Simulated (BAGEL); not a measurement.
**GeHOF (SMILES [OH][Ge][F]): RI-MP2/aug-cc-pVDZ (density fitting with qzvpp-jkfit)**

Aim: the energy change on altering one bond length of GeHOF at RI-MP2/aug-cc-pVDZ (density fitting with qzvpp-jkfit), from 2 runs. 

Program for the calculation: BAGEL 1.2.2.

## (1) The structure to begin with

GeHOF: 4 atoms, total charge 0, spin state singlet. As SMILES, `[OH][Ge][F]`. Geometry: relaxed at PBE0-D4/def2-TZVP.

Bond lengths: O1–Ge2 1.771 Å, Ge2–F3 1.767 Å, O1–H4 0.964 Å. Angles: O1–Ge2–F3 97.0°, Ge2–O1–H4 113.8°.

## (2) The energy at RI-MP2/aug-cc-pVDZ (density fitting with qzvpp-jkfit)

Input file job.json:

```json
{ "bagel": [

{
  "title": "molecule",
  "basis": "aug-cc-pvdz.json",
  "df_basis": "qzvpp-jkfit",
  "angstrom": true,
  "geometry": [
    { "atom": "O", "xyz": [      -0.819700,       0.539200,      -0.381100 ] },
    { "atom": "Ge", "xyz": [      -0.389900,      -0.693000,       0.815800 ] },
    { "atom": "F", "xyz": [       1.336900,      -0.758800,       0.447800 ] },
    { "atom": "H", "xyz": [      -0.071800,       0.852400,      -0.902700 ] }
  ]
},

{ "title": "hf" },

{ "title": "mp2", "ncore": 11 }

]}
```

The basis set aug-cc-pVDZ is read from a file made from the Basis Set Exchange's data (not shown).

Started as:

```
BAGEL_NUM_THREADS=1 BAGEL job.json > job.out
```

The program printed:

```text
* using 1 threads per process

  ===============================================================
  ===============================================================

  *** Geometry ***

  { "atom" : "O", "xyz" : [     -1.549009,      1.018940,     -0.720175 ] },
  { "atom" : "Ge", "xyz" : [     -0.736804,     -1.309580,      1.541639 ] },
  { "atom" : "F", "xyz" : [      2.526375,     -1.433924,      0.846219 ] },
  { "atom" : "H", "xyz" : [     -0.135682,      1.610803,     -1.705856 ] },

  Number of auxiliary basis functions:      438

  Since a DF basis is specified, we compute 2- and 3-index integrals:
    o Being stored without compression. Storage requirement is 0.029 GB

  Number of basis functions:       91
  Number of electrons      :       50

    * METHOD: MOLECULE                             0.22

  *** RHF ***

  === Nuclear Repulsion ===
   190.6711972541

      * DIIS with orbital gradients will be used.

  === RHF iteration (aug-cc-pvdz.json) ===
      0      -2249.92042866          0.02349988           0.08
      1      -2250.07801563          0.02227122           0.08
      2      -2250.31147723          0.00209695           0.08
      3      -2250.31458247          0.00043106           0.08
      4      -2250.31474984          0.00021458           0.08
      5      -2250.31478844          0.00005411           0.08
      6      -2250.31479249          0.00001235           0.08
      7      -2250.31479273          0.00000392           0.08
      8      -2250.31479274          0.00000101           0.08
      9      -2250.31479274          0.00000043           0.08
     10      -2250.31479274          0.00000019           0.08
     11      -2250.31479274          0.00000006           0.08
     12      -2250.31479274          0.00000002           0.08
     13      -2250.31479274          0.00000001           0.08
    * SCF iteration converged.

    * Permanent dipole moment:
           (    0.265813,     0.072565,    -0.144222) a.u.

    * METHOD: HF                                   1.31

  *** RHF ***

  === Nuclear Repulsion ===
   190.6711972541

      * DIIS with orbital gradients will be used.

  === RHF iteration (aug-cc-pvdz.json) ===
      0      -2250.31479274          0.00000000           0.08
    * SCF iteration converged.

    * Permanent dipole moment:
           (    0.265813,     0.072565,    -0.144221) a.u.

  === DF-MP2 calculation ===

    * freezing 11 orbitals
    * 3-index integral transformation done
    * assembly done

      MP2 correlation energy:   -0.5172396533      0.05

      MP2 total energy:       -2250.8320323966

    * METHOD: MP2                                  0.22

  ===============================================================
```

Wall time 1.9 s (1 thread of Arm Neoverse V1, shared host); peak memory 0.12 GiB.

## (3) The distorted shape, same level

Input file input.json:

```json
{ "bagel" : [

{
  "title" : "molecule",
  "basis" : "aug-cc-pvdz.json",
  "df_basis" : "qzvpp-jkfit",
  "angstrom" : true,
  "geometry" : [
    { "atom" : "O", "xyz" : [   -1.717219,    0.163344,    0.244847 ] },
    { "atom" : "Ge", "xyz" : [   -1.287419,   -1.068856,    1.441747 ] },
    { "atom" : "F", "xyz" : [    0.439381,   -1.134656,    1.073747 ] },
    { "atom" : "H", "xyz" : [   -0.071800,    0.852400,   -0.902700 ] }
  ]
},
{ "title" : "hf" },
{ "title" : "mp2", "ncore" : 11 }

]}
```

The basis set aug-cc-pVDZ is read from a file made from the Basis Set Exchange's data (not shown).

Started as:

```
BAGEL_NUM_THREADS=1 BAGEL input.json > input.out
```

The program printed:

```text
* using 1 threads per process

  ===============================================================
  ===============================================================

  *** Geometry ***

  { "atom" : "O", "xyz" : [     -3.245074,      0.308675,      0.462694 ] },
  { "atom" : "Ge", "xyz" : [     -2.432869,     -2.019845,      2.724507 ] },
  { "atom" : "F", "xyz" : [      0.830310,     -2.144189,      2.029088 ] },
  { "atom" : "H", "xyz" : [     -0.135682,      1.610803,     -1.705856 ] },

  Number of auxiliary basis functions:      438

  Since a DF basis is specified, we compute 2- and 3-index integrals:
    o Being stored without compression. Storage requirement is 0.029 GB

  Number of basis functions:       91
  Number of electrons      :       50

    * METHOD: MOLECULE                             0.22

  *** RHF ***

  === Nuclear Repulsion ===
   185.9925687549

      * DIIS with orbital gradients will be used.

  === RHF iteration (aug-cc-pvdz.json) ===
      0      -2249.57233477          0.02563272           0.08
      1      -2249.23425363          0.04287955           0.08
      2      -2250.05043715          0.00527875           0.08
      3      -2250.06551079          0.00281515           0.08
      4      -2250.07098261          0.00069723           0.08
      5      -2250.07177701          0.00027071           0.08
      6      -2250.07192742          0.00012253           0.08
      7      -2250.07196209          0.00006016           0.08
      8      -2250.07197004          0.00003422           0.08
      9      -2250.07197241          0.00002374           0.08
     10      -2250.07197480          0.00001117           0.08
     11      -2250.07197532          0.00000526           0.08
     12      -2250.07197536          0.00000258           0.08
     13      -2250.07197537          0.00000071           0.08
     14      -2250.07197537          0.00000036           0.08
     15      -2250.07197537          0.00000017           0.08
     16      -2250.07197537          0.00000010           0.08
     17      -2250.07197537          0.00000006           0.08
     18      -2250.07197537          0.00000004           0.08
     19      -2250.07197537          0.00000002           0.08
     20      -2250.07197537          0.00000001           0.08
    * SCF iteration converged.

    * Permanent dipole moment:
           (   -0.090472,     0.024317,    -0.002732) a.u.

    * METHOD: HF                                   1.87

  *** RHF ***

  === Nuclear Repulsion ===
   185.9925687549

      * DIIS with orbital gradients will be used.

  === RHF iteration (aug-cc-pvdz.json) ===
      0      -2250.07197537          0.00000000           0.08
    * SCF iteration converged.

    * Permanent dipole moment:
           (   -0.090471,     0.024317,    -0.002732) a.u.

  === DF-MP2 calculation ===

    * freezing 11 orbitals
    * 3-index integral transformation done
    * assembly done

      MP2 correlation energy:   -0.5761283480      0.05

      MP2 total energy:       -2250.6481037169

    * METHOD: MP2                                  0.22

  ===============================================================
```

It took 2.5 s on 1 thread of Arm Neoverse V1, shared host; peak memory 0.12 GiB.

## (4) Results

At RI-MP2/aug-cc-pVDZ (density fitting with qzvpp-jkfit), 11 core orbitals frozen:

```
                                                         quantity           value
                                        first shape: total energy  -2250.83203 Eh
        first shape: correlation energy (11 core orbitals frozen)      -517.2 mEh
                                    distorted shape: total energy  -2250.64810 Eh
    distorted shape: correlation energy (11 core orbitals frozen)      -576.1 mEh
energy change with the O1–H4 bond stretched from 0.964 to 2.121 Å        5.005 eV
```

In words: One bond (distorted shape) is far stretched, which a spin-restricted single reference describes badly; perturbation theory on it can break down and give far too much correlation. With the O1–H4 bond stretched from 0.964 to 2.121 Å the energy rises by 5.00 eV (115 kcal/mol). The first shape isn't relaxed at this level, so the change isn't measured from a minimum. A restricted reference can't describe the breaking bond well at this length.
